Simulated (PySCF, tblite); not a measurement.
**C5H6OS2− (doublet): geometry, infrared bands and EPR parameters**

Aim: predict the infrared bands and EPR parameters of C5H6OS2− (doublet) (`CO[C-]1[CH]C=C(S)S1`).

The runs use tblite 0.8.0 and PySCF 2.14.0, with density-fitted response routines of our own; the level of theory stands in each step. All values are computed, except where a source is named. Atoms count from 0, in the outputs and in this text.

## 1. The molecule as given

14 atoms, charge -1, multiplicity 2; geometry from: force field or distance geometry start.

Bonds of the start (Å): C0–O1 1.43, O1–C2 1.35, C2–C3 1.43, C3–C4 1.44, C4–C5 1.34, C5–S6 1.72, C5–S7 1.78, S7–C2 1.74, C0–H8 1.09, C0–H9 1.10, C0–H10 1.10, C3–H11 1.08, C4–H12 1.08, S6–H13 1.34.

## 2. Relaxing the molecule with GFN2-xTB

Job settings and geometry (Å):

```
{"job": {"kind": "relax", "xc": "GFN2-xTB", "basis": "xTB"}, "charge": -1, "multiplicity": 2}
C      2.619200     0.699700     0.127700
O      1.839800    -0.381300    -0.382900
C      0.503500    -0.286500    -0.192900
C     -0.342700    -1.333800    -0.684400
C     -1.739300    -1.105800    -0.416900
C     -1.930100     0.065800     0.204600
S     -3.475000     0.660500     0.654800
S     -0.440900     0.973100     0.550600
H      3.669800     0.490200    -0.076000
H      2.345300     1.635500    -0.375500
H      2.491500     0.798500     1.211400
H      0.036300    -2.222900    -1.170100
H     -2.519200    -1.794500    -0.706900
H     -3.058800     1.801200     1.219300
```

On the command line:

```bash
OMP_NUM_THREADS=1 python probes_run.py task.json out
```

One launch serves the whole session: the jobs run in the order shown.

Standard output:

```text
step      E/eV     max force
  0    -664.90178    3.920
  1    -665.15474    1.320
  2    -665.20885    0.703
  3    -665.26133    0.670
  4    -665.30816    0.881
  5    -665.33752    0.599
  6    -665.37609    0.460
  7    -665.38414    0.422
  8    -665.39769    0.208
  9    -665.40190    0.213
 10    -665.40686    0.161
 11    -665.40853    0.112
 12    -665.41015    0.103
 13    -665.41157    0.112
 14    -665.41306    0.100
 15    -665.41412    0.081
 16    -665.41494    0.079
 17    -665.41577    0.085
 18    -665.41678    0.110
 19    -665.41788    0.128
 20    -665.41921    0.137
 21    -665.42178    0.169
 22    -665.42806    0.519
 23    -665.43692    0.537
 24    -665.45453    0.536
 25    -665.32428    2.308
 26    -665.48111    0.299
 27    -665.48903    0.264
 28    -665.49856    0.201
 29    -665.50357    0.219
 30    -665.51746    0.281
 31    -665.52902    0.264
 32    -665.53970    0.230
 33    -665.54630    0.238
 34    -665.55244    0.243
 35    -665.55819    0.181
 36    -665.56287    0.162
 37    -665.56616    0.157
 38    -665.56927    0.123
 39    -665.57164    0.093
 40    -665.57322    0.124
 41    -665.57463    0.134
 42    -665.57634    0.105
 43    -665.57798    0.075
 44    -665.57913    0.089
 45    -665.58006    0.098
 46    -665.58118    0.107
 47    -665.58260    0.129
 48    -665.58412    0.105
 49    -665.58526    0.050
 50    -665.58550    0.046
 51    -665.58589    0.044
 52    -665.58634    0.059
 53    -665.58692    0.068
 54    -665.58745    0.061
 55    -665.58799    0.058
 56    -665.58865    0.066
 57    -665.58942    0.073
 58    -665.59025    0.085
 59    -665.59112    0.109
 60    -665.59219    0.099
 61    -665.59362    0.094
 62    -665.59575    0.096
 63    -665.59722    0.109
 64    -665.59889    0.093
 65    -665.60044    0.104
 66    -665.60161    0.145
 67    -665.60288    0.092
 68    -665.60413    0.076
 69    -665.60619    0.092
 70    -665.60703    0.077
 71    -665.60808    0.072
 72    -665.60873    0.057
 73    -665.60917    0.065
 74    -665.60988    0.070
 75    -665.61080    0.072
 76    -665.61169    0.090
 77    -665.61255    0.109
 78    -665.61347    0.075
 79    -665.61457    0.081
 80    -665.61557    0.087
 81    -665.61687    0.097
 82    -665.61766    0.161
 83    -665.61905    0.102
 84    -665.61999    0.085
 85    -665.61896    0.358
 86    -665.62384    0.109
 87    -665.62582    0.076
 88    -665.61840    0.548
 89    -665.62967    0.053
 90    -665.63170    0.042
 91    -665.62095    0.584
 92    -665.63454    0.044
 93    -665.63574    0.041
 94    -665.63661    0.128
 95    -665.63720    0.045
 96    -665.63739    0.038
 97    -665.63779    0.035
 98    -665.63794    0.033
 99    -665.63822    0.036
100    -665.63857    0.046
101    -665.63901    0.052
102    -665.63941    0.050
103    -665.63985    0.046
104    -665.64029    0.051
105    -665.64069    0.047
106    -665.64104    0.057
107    -665.64141    0.051
108    -665.64181    0.032
109    -665.64223    0.057
110    -665.64247    0.034
111    -665.64263    0.023
112    -665.64272    0.017
113    -665.64276    0.015
114    -665.64282    0.016
115    -665.64288    0.017
116    -665.64294    0.020
117    -665.64300    0.021
118    -665.64306    0.023
119    -665.64314    0.023
120    -665.64323    0.023
121    -665.64333    0.025
122    -665.64341    0.024
123    -665.64349    0.023
124    -665.64356    0.021
125    -665.64361    0.017
126    -665.64365    0.016
127    -665.64367    0.015
128    -665.64370    0.016
129    -665.64374    0.018
130    -665.64380    0.025
131    -665.64392    0.033
132    -665.64407    0.033
133    -665.64421    0.027
134    -665.64429    0.019
135    -665.64434    0.015
136    -665.64436    0.012
137    -665.64439    0.012
138    -665.64441    0.010
```

Step by step: (not every step is listed)

```
step  energy from step 0 (eV)  largest force (eV/Å)
   0                   0.0000                3.9205
   1                  -0.2530                1.3198
   2                  -0.3071                0.7027
   3                  -0.3596                0.6704
   4                  -0.4064                0.8814
   5                  -0.4357                0.5990
   6                  -0.4743                0.4605
   7                  -0.4824                0.4215
   8                  -0.4959                0.2083
  20                  -0.5174                0.1369
  32                  -0.6379                0.2301
  44                  -0.6773                0.0888
  56                  -0.6869                0.0660
  68                  -0.7024                0.0763
  80                  -0.7138                0.0875
  92                  -0.7328                0.0438
 104                  -0.7385                0.0512
 116                  -0.7412                0.0197
 128                  -0.7419                0.0162
 133                  -0.7424                0.0268
 134                  -0.7425                0.0191
 135                  -0.7426                0.0149
 136                  -0.7426                0.0119
 137                  -0.7426                0.0116
 138                  -0.7426                0.0098
```

Distances of close pairs at the start and the end, largest changes first:

```
 bond  before (Å)  after (Å)  change (Å)
C5–S6       1.716      1.790      +0.075
C4–C5       1.340      1.402      +0.062
C2–C3       1.433      1.375      -0.058
C3–C4       1.440      1.387      -0.053
C5–S7       1.778      1.812      +0.034
O1–C2       1.353      1.382      +0.029
C2–S7       1.741      1.766      +0.024
C0–O1       1.427      1.410      -0.017
```

The end geometry stands in the next job.

## 3. Harmonic vibrations with GFN2-xTB

Job settings and geometry (Å):

```
{"job": {"kind": "ir", "xc": "GFN2-xTB", "basis": "xTB"}, "charge": -1, "multiplicity": 2}
C      2.621892     0.483962     0.183120
O      1.814952     0.075558    -0.898229
C      0.481807    -0.063233    -0.561426
C     -0.273490    -1.211407    -0.615870
C     -1.587912    -1.036787    -0.207825
C     -1.956241     0.296013     0.023655
S     -3.201648     0.677894     1.251951
S     -0.472817     1.333889    -0.057588
H      3.634048     0.617658    -0.202885
H      2.256546     1.430818     0.597798
H      2.629712    -0.268841     0.982897
H      0.148095    -2.153016    -0.937202
H     -2.307664    -1.835678    -0.122127
H     -3.787959     1.652697     0.526629
```

Standard output:

```text
mode    cm-1     km/mol
  1      33.0      3.77
  2      74.8      1.39
  3     153.0      0.53
  4     153.6      3.01
  5     180.7     18.78
  6     210.2      2.24
  7     278.9      0.87
  8     327.9      6.47
  9     351.7      6.92
 10     439.3      1.68
 11     457.8      4.94
 12     529.6     15.11
 13     629.1     34.44
 14     661.4     18.78
 15     688.1      6.57
 16     783.4      2.31
 17     806.7     28.85
 18     884.5     49.47
 19     985.1     32.23
 20    1031.2    133.66
 21    1106.6     41.89
 22    1125.3     13.95
 23    1157.3      1.43
 24    1175.9     41.38
 25    1302.3     38.03
 26    1392.5      0.52
 27    1429.8     28.57
 28    1471.8      4.24
 29    1490.9      7.51
 30    1496.0      4.62
 31    2178.0    400.17
 32    2878.9     71.54
 33    2919.3     34.49
 34    2977.1     99.93
 35    3045.4    107.91
 36    3076.5    104.22
```

Which atoms move in the most intense modes:

```
cm⁻¹  km/mol                                atoms
 884    49.5                             H13 78 %
1031   133.7  C2 31 %, O1 19 %, C3 14 %, H12 13 %
1107    41.9          H11 48 %, C2 15 %, H12 15 %
2178   400.2                             H13 97 %
2879    71.5                             H10 84 %
2977    99.9                              H8 93 %
3045   107.9                             H11 86 %
3076   104.2                             H12 86 %
```

## 4. EPR parameters: B3LYP/pcH-1

Same as in step 3 but for these lines:

```diff
@@ -1,2 +1,2 @@
-{"job": {"kind": "ir", "xc": "GFN2-xTB", "basis": "xTB"}, "charge": -1, "multiplicity": 2}
+{"job": {"kind": "epr", "basis": "pcH-1"}, "charge": -1, "multiplicity": 2}
 C      2.621892     0.483962     0.183120
```

Method: UKS B3LYP, pcH-1 on C H O S, non-relativistic, mean-field spin-orbit, GIAO.

Standard output:

```text
UKS, coarse grid
  cycle   1  E = -1065.58435459  |g| = 5.09e-01
  cycle   2  E = -1065.45262711  |g| = 7.39e-01
  cycle   3  E = -1065.69693113  |g| = 1.13e-01
  cycle   4  E = -1065.70181974  |g| = 6.49e-02
  cycle   5  E = -1065.70354098  |g| = 2.74e-02
  cycle   6  E = -1065.70393645  |g| = 6.93e-03
  cycle   7  E = -1065.70397051  |g| = 3.03e-03
  cycle   8  E = -1065.70398058  |g| = 1.61e-03
  cycle   9  E = -1065.70398389  |g| = 6.61e-04
UKS, final grid
  cycle   1  E = -1065.70402605  |g| = 9.61e-04
  cycle   2  E = -1065.70402527  |g| = 1.60e-03
  cycle   3  E = -1065.70402656  |g| = 2.40e-04
  cycle   4  E = -1065.70402659  |g| = 8.57e-05
  cycle   5  E = -1065.70402660  |g| = 6.27e-05
  cycle   6  E = -1065.70402661  |g| = 1.46e-05
E = -1065.70402661 Eh   <S^2> = 0.7629 (exact 0.7500)
g shifts (ppm)      1          2          3
  rmc          -194       -194       -194
  gc             -8         -4         22
  oz_so        -634       1038       5359
  total        -835        842       5188
hyperfine (MHz)  atom isotope    a_iso     a_fc   dipolar eigenvalues
    0   13C      27.17      27.17     -3.34     -2.16      5.50
    1   17O     -35.64     -35.63     -5.81      2.31      3.49
    2   13C      47.24      47.01    -36.08    -34.70     70.78
    3   13C     -22.28     -22.28     -9.89      4.31      5.58
    4   13C       9.25       9.31    -16.76    -15.78     32.53
    5   13C     258.23     258.03    -28.96    -25.99     54.94
    6   33S       2.24       2.40     -8.94     -7.65     16.59
    7   33S      22.43      22.85    -17.07    -15.43     32.50
    8    1H      -1.98      -1.99     -2.10     -1.55      3.66
    9    1H      -1.31      -1.31     -3.07      0.21      2.86
   10    1H      -1.99      -1.99     -2.60     -0.87      3.48
   11    1H       4.61       4.60     -2.88      0.97      1.91
   12    1H     -13.13     -13.15     -8.15     -1.24      9.40
   13    1H      42.55      42.53     -3.23     -1.65      4.88
```

It took 1.9 min on 1 thread of Arm Neoverse V1, shared host; peak memory 1.1 GiB.

Principal g values 2.00148, 2.00316, 2.00751; g(iso) = 2.00405, against 2.00232 for a free electron.

Mean a(iso) over the nuclei that a row names, and the largest dipolar term of the row (other rows stand at the frozen geometry):

```
     nuclei  isotope  a(iso) (MHz)  a(iso) (G, at g = 2.0023)  largest dipolar term (MHz)
         C5      13C         258.2                       92.1                        54.9
         C2      13C          47.2                       16.9                        70.8
        H13       1H          42.5                       15.2                         4.9
         O1      17O         -35.6                      -12.7                        -5.8
         C0      13C          27.2                        9.7                         5.5
         S7      33S          22.4                        8.0                        32.5
         C3      13C         -22.3                       -7.9                        -9.9
        H12       1H         -13.1                       -4.7                         9.4
         C4      13C           9.2                        3.3                        32.5
        H11       1H           4.6                        1.6                        -2.9
         S6      33S           2.2                        0.8                        16.6
H8, H9, H10       1H          -1.8                       -0.6                         3.7
```

Mulliken spin populations:

C0 0.02; O1 0.00; C2 0.35; C3 -0.09; C4 0.19; C5 0.32; S6 0.07; S7 0.13; H8 0.00; H9 0.01; H10 0.00; H11 0.00; H12 -0.01; H13 0.01

In first order the couplings over 0.8 MHz of 1H give 32 distinct lines over 23.4 G, if the averaged nuclei exchange fast; the same motion can average rows kept apart here too.

The fields below are evaluated on a grid from the run's orbitals.

ELF in a plane through or near 7 of the atoms.

Ten even steps from '0' (0.00) to '9' (1.00):
```
0000000000000000000000000000
0000000000000000000000000000
0000000000000000000000000000
0000000000000121000000000000
0000000021002565000112310000
0000000799305898301358861000
0000000899707998401579972000
0001675799705855634647851000
0006999536204766755866763000
0006999434217752521667874000
0003898445446740698313553000
0000221114427865315300110000
0000000013104524628970000000
0000000000007985469994000000
0000000000039996038993000000
0000000000059996002540000000
0000000000028982000000000000
0000000000000100000000000000
0000000000000000000000000000
0000000000000000000000000000
```
The map spans 12.7 Å across and 9.9 Å up, centred on the molecule. Atoms in the plane (x, y in Å): C0 (-2.6, 0.5), C3 (0.3, -1.3), C4 (1.6, -1.0), C5 (1.9, 0.3), H8 (-3.7, 0.4), H9 (-2.3, 1.5), H11 (-0.1, -2.3).

On the surface of density 0.002 e/bohr³ the electrostatic potential runs from -5.55 V near C5 to -2.15 V near H8.

The spin density lies nearest to C2, C5 about 24 % each; S7 14 %; C4 12 %; S6 8 %.

## 5. Results

| quantity | value |
| --- | --- |
| strongest single infrared mode (GFN2-xTB) | 2178 cm⁻¹, 400 km/mol |
| zero-point energy (GFN2-xTB) | 57.0 kcal/mol |
| g(iso) (B3LYP) | 2.00405 |
| ⟨S²⟩ | 0.763 (exact 0.75) |
| largest a(iso) (averaged by class) | 13C on C5, 258.2 MHz |

What this shows: The optimisation took 138 steps and gained 0.743 eV; among the close pairs (by a distance rule), C5–S6 changed most, from 1.716 to 1.790 Å. All 36 modes are real, so the xTB geometry is a minimum. The strongest single mode, at 2178 cm⁻¹, moves mainly H13. GFN2-xTB is a fitted tight-binding method: band positions and strengths are rough. Its intensities can rank the bands wrongly. The largest spin populations lie on C2 (0.35 e), C5 (0.32 e). The isotropic g lies 1.7 ppt above the free-electron value. The records flag this anion as possibly unbound in the gas phase, so the basis may hold the extra electron. The conformer search found further structures of the same energy, which may be mirror or relabelled copies of this one.
